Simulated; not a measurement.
# One shape, several levels: doublet GeO+

Wanted: a comparison of 4 runs (U-r2SCAN0/STO-3G, UMP2/STO-3G, UCCSDT(Q)/STO-3G, UCCSDT/STO-3G) of doublet GeO+. 

The calculation is run with an electronic-structure code.

69 further runs of the same task are left out: 29 that didn't finish, 40 set aside as unsound or not needed.

## (1) The structure to begin with

The species is GeO+ (2 atoms), meant as a doublet with charge +1. SMILES of the parent species: `[O]=[Ge]`. Geometry: a GFN2-xTB relaxation, a rough one for these elements and not checked as a minimum. That shape belongs to the parent species and isn't relaxed for this state.

Bond lengths: O1–Ge2 1.576 Å.

## (2) A single-point energy at U-r2SCAN0/STO-3G (run 1)

File in.yaml:

```yaml
basis:
  gaussian: {orbitals: STO-3G}
crystal:
  periodic: [false, false, false]
  atoms:
    - symbol: O
      position_ang: [0.000000, 0.000000, 0.000000]
    - symbol: Ge
      position_ang: [0.000000, 0.000000, 1.576490]
total_charge: 1
hamiltonian: {xc: {name: r2SCAN0}}
magnetization: {spin_polarized: true, initial_magnetization: 1}
accuracy: high
```

Run with:

```bash
$ dft run in.yaml --threads 1 --pin off --max-ram 2610MiB --events-out events.jsonl --progress --plain --runs-dir runs
```

Standard output:

```text
Warning: RAYON_NUM_THREADS=1 ignored (pool sized by the plan → 1); use --threads N
Functional definition: r2SCAN0
  name "r2SCAN0"
  parameter a = 0.25
  parameter k0 = 0.174
  parameter k1 = 0.065
  parameter a1 = 4.9479
  exchange = (1 - a)*r2scan_x(k0 = k0, k1 = k1, a1 = a1) + a*exact_x
  correlation = r2scan_c
303 factors; integrals over basis functions are off by at most 2.6e-8 eV
mean field evaluation 1: about -57852.5326 eV, gradient 5.1e1 eV
mean field evaluation 2: about -57719.5239 eV, gradient 1.1e2 eV
mean field evaluation 4: about -57878.3490 eV, gradient 6.7e0 eV
mean field evaluation 8: about -57878.5674 eV, gradient 3.7e0 eV
mean field evaluation 16: about -57878.6498 eV, gradient 5.9e-4 eV
mean field evaluation 32: about -57878.6498 eV, gradient 7.2e-8 eV
mean field -57878.64977551 eV, -2127.0011476920 hartree, gradient 7.2e-8 eV, S^2 0.761595; 1 other end points of the search recorded, 0 dependent functions left out
reference -57878.64977588 eV, -2127.0011477057 hartree; 20, 19 occupied and 3, 4 virtual orbitals, 303 factors
Total energy: -57878.64977588 eV, -2127.0011477057 hartree
```

Run time: 4.8 s. Hardware: 1 thread of Arm Neoverse V1, shared host; peak memory 0.18 GiB.

## (3) A single-point energy at UMP2/STO-3G (run 2)

File job.yaml:

```yaml
crystal:
  periodic: [false, false, false]
  atoms:
    - {symbol: O, position_ang: [0.000000, 0.000000, 0.000000]}
    - {symbol: Ge, position_ang: [0.000000, 0.000000, 1.576490]}
basis:
  gaussian:
    orbitals: STO-3G
total_charge: 1
magnetization:
  spin_polarized: true
  initial_magnetization: 1
correlation:
  method: mp2
  frozen_orbitals: {Ge: 9, O: 1}
accuracy: high
```

Run with:

```bash
$ dft run job.yaml --threads 1 --pin off --max-ram 2610MiB --events-out events.jsonl --progress --plain --runs-dir runs
```

Standard output, shortened:

```text
Warning: RAYON_NUM_THREADS=1 ignored (pool sized by the plan → 1); use --threads N
Functional definition: HF
  name "HF"
[...]
303 factors; integrals over basis functions are off by at most 2.6e-8 eV
[...]
mean field -57833.45006497 eV, -2125.3400889673 hartree, gradient 1.7e-8 eV, S^2 0.850768; 17 other end points of the search recorded, 0 dependent functions left out
10 core orbitals not correlated: weight in the atoms' cores, before any rotation towards them, 1.000 or more for the frozen orbitals, at most 0.000 for the correlated occupied ones
reference -57833.45006497 eV, -2125.3400889673 hartree; 10, 9 occupied and 3, 4 virtual orbitals, 303 factors
second order -1.53088346 eV of doubles, -0.00000000 eV of singles
Total energy: -57834.98094843 eV, -2125.3963478968 hartree
```

Wall time 1.1 s (1 thread of Arm Neoverse V1, shared host).

Run 3 isn't shown in full; the table further down has it.

## (4) The energy at UCCSDT/STO-3G (run 4)

File molecule.yaml:

```yaml
crystal:
  periodic: [false, false, false]
  atoms:
    - symbol: O
      position_ang: [0.000000, 0.000000, 0.000000]
    - symbol: Ge
      position_ang: [0.000000, 0.000000, 1.576490]
basis:
  gaussian:
    orbitals: STO-3G
total_charge: 1
magnetization:
  spin_polarized: true
  initial_magnetization: 1
correlation:
  method: ccsdt
  frozen_orbitals: {Ge: 9, O: 1}
accuracy: high
scf:
  omitted_lower_state_checks: [cluster_reference, increment]
```

Run with:

```bash
$ dft run molecule.yaml --threads 1 --pin off --max-ram 2610MiB --events-out events.jsonl --progress --plain --runs-dir runs
```

Standard output:

```text
Warning: RAYON_NUM_THREADS=1 ignored (pool sized by the plan → 1); use --threads N
[... 19 lines left out ...]
10 core orbitals not correlated: weight in the atoms' cores, before any rotation towards them, 1.000 or more for the frozen orbitals, at most 0.000 for the correlated occupied ones
[... 56 lines left out ...]
Total energy: -57835.54135395 eV, -2125.4169424196 hartree
Checks for a lower state left out: cluster_reference, increment
```

Run time: 2.9 s. Hardware: 1 thread of Arm Neoverse V1, shared host; peak memory 0.096 GiB.

## (5) The series

```csv
run,level,frozen core orbitals,energy (Eh),⟨S²⟩,wall time
1,U-r2SCAN0/STO-3G,–,-2127.001148,0.762,4.8 s
2,UMP2/STO-3G,10,-2125.396348,0.851,1.1 s
3,UCCSDT(Q)/STO-3G,10,-2125.417319,0.851,5.7 s
4,UCCSDT/STO-3G,10,-2125.416942,0.851,2.9 s
```

## (6) What came out

| quantity | value |
| --- | --- |
| run 4: total energy | -2125.41694 Eh |
| run 4: correlation energy (10 core orbitals frozen) | -76.9 mEh |
| run 4: ⟨S²⟩ of the reference determinant | 0.851 |
| run 4: T1 diagnostic | 0.073 |

What this shows: In runs 1, 2, 3, 4 the basis is minimal, so the values are rough. Spin contamination of the reference: run 2 ⟨S²⟩ = 0.85, run 3 ⟨S²⟩ = 0.85, run 4 ⟨S²⟩ = 0.85. All runs together took 15 s, the longest 5.7 s.
